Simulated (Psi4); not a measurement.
# AlClOF (SMILES [O][Al]([F])[Cl]) at U-revPBE/6-311+G(d,p)

What is the vertical doublet–quartet gap of AlClOF at U-revPBE/6-311+G**? 

The results are computed with Psi4 1.11.

6 further runs of the same task are left out: 6 that didn't finish.

### Step 1. The structure to begin with

AlClOF: 4 atoms, total charge 0, spin state doublet. SMILES: `[O][Al]([F])[Cl]`. Geometry: relaxed at PBE0-D4/def2-TZVP.

Bond lengths: O1–Al2 1.724 Å, Al2–F3 1.632 Å, Al2–Cl4 2.063 Å. Angles: O1–Al2–F3 118.6°, O1–Al2–Cl4 118.4°, F3–Al2–Cl4 122.9°.

### Step 2. The energy at U-revPBE/6-311+G(d,p)

Contents of alclfo.dat:

```
memory 1600 mb

molecule {
  0 2
  O      0.993300     0.591700     1.294800
  Al     0.061900    -0.095200     0.016700
  F      0.278100    -1.671200    -0.348900
  Cl    -1.277700     1.114400    -0.982900
  symmetry c1
}

set reference uks
set puream true
set e_convergence 1e-09
set d_convergence 1e-08
set scf_type pk
set dft_radial_points 99
set dft_spherical_points 590
set maxiter 200

E, wfn = energy('revpbe/6-311+G**', return_wfn=True)
oeprop(wfn, 'WIBERG_LOWDIN_INDICES', 'DIPOLE', 'QUADRUPOLE')
```

Command:

```bash
$ psi4 alclfo.dat alclfo.out -n 1
```

alclfo.out (excerpt; [...] marks lines left out):

```text
[...]
  Running in c1 symmetry.
[...]
  Nuclear repulsion =  186.705653566765818
[...]
  Multiplicity = 2
[...]
  Nalpha       = 24
  Nbeta        = 23
[...]
    Number of basis functions: 104
[...]
   @UKS iter   1:  -876.88733226901115    1.54679e-01   1.18415e-02 ADIIS/DIIS
[...]
   @UKS iter  16:  -877.66877873476676   -5.68434e-13   5.47444e-09 DIIS
[...]
   @S^2 Observed:                7.529235527E-01
[...]
    Orbital Energies [Eh]
    ---------------------
    Alpha Occupied:
       1A   -100.728795     2A    -55.451263     3A    -24.263511
       4A    -18.827770     5A     -9.211317     6A     -7.028179
       7A     -7.023225     8A     -7.023008     9A     -4.004851
      10A     -2.605651    11A     -2.601019    12A     -2.599447
      13A     -1.084923    14A     -0.902369    15A     -0.775816
      16A     -0.440843    17A     -0.400622    18A     -0.384218
      19A     -0.383091    20A     -0.367777    21A     -0.347148
      22A     -0.330094    23A     -0.320080    24A     -0.311695
    Alpha Virtual:
      25A     -0.085708    26A     -0.047404    27A      0.008329
[...]
  @UKS Final Energy:  -877.66877873476676
   => Energetics <=
    Nuclear Repulsion Energy =            186.7056535667658181
    One-Electron Energy =               -1587.3956499247722149
    Two-Electron Energy =                 588.8483017228066956
    DFT Exchange-Correlation Energy =     -65.8270840995672017
    Empirical Dispersion Energy =           0.0000000000000000
    VV10 Nonlocal Energy =                  0.0000000000000000
    Total Energy =                       -877.6687787347667609
[...]
 Multipole Moments:
 ------------------------------------------------------------------------------------
     Multipole            Electronic (a.u.)      Nuclear  (a.u.)        Total (a.u.)
 ------------------------------------------------------------------------------------
 L = 1.  Multiply by 2.5417464519 to convert [e a0] to [Debye]
 Dipole X            :         -0.4421859            0.2281060           -0.2140799
 Dipole Y            :         -1.0014975            1.0524720            0.0509745
 Dipole Z            :         -0.8645396            0.6504613           -0.2140783
 Magnitude           :                                                    0.3070149
 L = 2.  Multiply by 1.3450342976 to convert [e a0^2] to [Debye ang]
 Quadrupole XX       :       -147.7481776          121.6345814          -26.1135962
 Quadrupole XY       :         79.4621613          -78.9702763            0.4918850
[...]
```

It took 26 s on 1 thread of Intel Xeon Platinum 8488C (Sapphire Rapids), shared host; peak memory 0.68 GiB.

### Step 3. The quartet, same level

Contents of calc.inp:

```
memory 1.6 GB

molecule mol {
  0 4
  O
  Al 1 R2
  F 2 R3 1 A3
  Cl 2 R4 3 A4 1 D4

  R2 = 1.724203
  R3 = 1.632232
  A3 = 118.6296
  R4 = 2.063216
  A4 = 122.92589
  D4 = -179.99948
  symmetry c1
  no_reorient
  no_com
}

set reference uks
set puream true
set e_convergence 1e-09
set d_convergence 1e-08
set scf_type pk
set dft_radial_points 99
set dft_spherical_points 590
set maxiter 200

E, wfn = energy("revpbe/6-311+G**", return_wfn=True)
print_variables()
```

Command:

```bash
$ psi4 -n 1 calc.inp calc.out
```

calc.out (excerpt; [...] marks lines left out):

```text
[...]
  Running in c1 symmetry.
[...]
  Nuclear repulsion =  186.705670359518507
[...]
  Multiplicity = 4
[...]
  Nalpha       = 25
  Nbeta        = 22
[...]
    Number of basis functions: 104
[...]
   @UKS iter   1:  -876.26716171255885    7.74848e-01   1.30681e-02 ADIIS/DIIS
[...]
   @UKS iter  25:  -877.45562760770497   -7.95808e-13   6.87327e-09 DIIS
[...]
   @S^2 Observed:                3.755356633E+00
[...]
    Orbital Energies [Eh]
    ---------------------
    Alpha Occupied:
       1A   -100.767459     2A    -55.433412     3A    -24.259148
       4A    -18.934113     5A     -9.250270     6A     -7.068351
       7A     -7.063517     8A     -7.061216     9A     -3.987738
      10A     -2.585902    11A     -2.585288    12A     -2.584288
      13A     -1.079224    14A     -1.001101    15A     -0.814180
      16A     -0.463501    17A     -0.461300    18A     -0.438337
      19A     -0.418496    20A     -0.399937    21A     -0.381012
      22A     -0.376495    23A     -0.363998    24A     -0.356131
      25A     -0.116245
    Alpha Virtual:
[...]
  @UKS Final Energy:  -877.45562760770497
   => Energetics <=
    Nuclear Repulsion Energy =            186.7056703595185070
    One-Electron Energy =               -1586.1649235118584329
    Two-Electron Energy =                 587.7407607317452403
    DFT Exchange-Correlation Energy =     -65.7371351871102831
    Empirical Dispersion Energy =           0.0000000000000000
    VV10 Nonlocal Energy =                  0.0000000000000000
    Total Energy =                       -877.4556276077049688
[...]
 Multipole Moments:
 ------------------------------------------------------------------------------------
     Multipole            Electronic (a.u.)      Nuclear  (a.u.)        Total (a.u.)
 ------------------------------------------------------------------------------------
 L = 1.  Multiply by 2.5417464519 to convert [e a0] to [Debye]
 Dipole X            :          0.0000267            0.0000014            0.0000281
 Dipole Y            :         -0.0878509            0.7299738            0.6421230
 Dipole Z            :          0.7594769           -1.0246791           -0.2652023
 Magnitude           :                                                    0.6947332
[...]
```

It took 38 s on 1 thread of Intel Xeon Platinum 8488C (Sapphire Rapids), shared host; peak memory 0.68 GiB.

### Step 4. Results

At U-revPBE/6-311+G**:

```
                                        quantity          value
                           doublet: total energy  -877.66878 Eh
                          doublet: dipole moment         0.78 D
     doublet: HOMO energy (highest over α and β)       -7.94 eV
      doublet: LUMO energy (lowest over α and β)       -6.87 eV
                                   doublet: ⟨S²⟩          0.753
                           quartet: total energy  -877.45563 Eh
                          quartet: dipole moment         1.77 D
     quartet: HOMO energy (highest over α and β)       -3.16 eV
                                   quartet: ⟨S²⟩          3.755
vertical energy of the quartet above the doublet       5.800 eV
```

What this shows: At this shape the quartet lies 5.80 eV (560 kJ/mol) above the doublet.
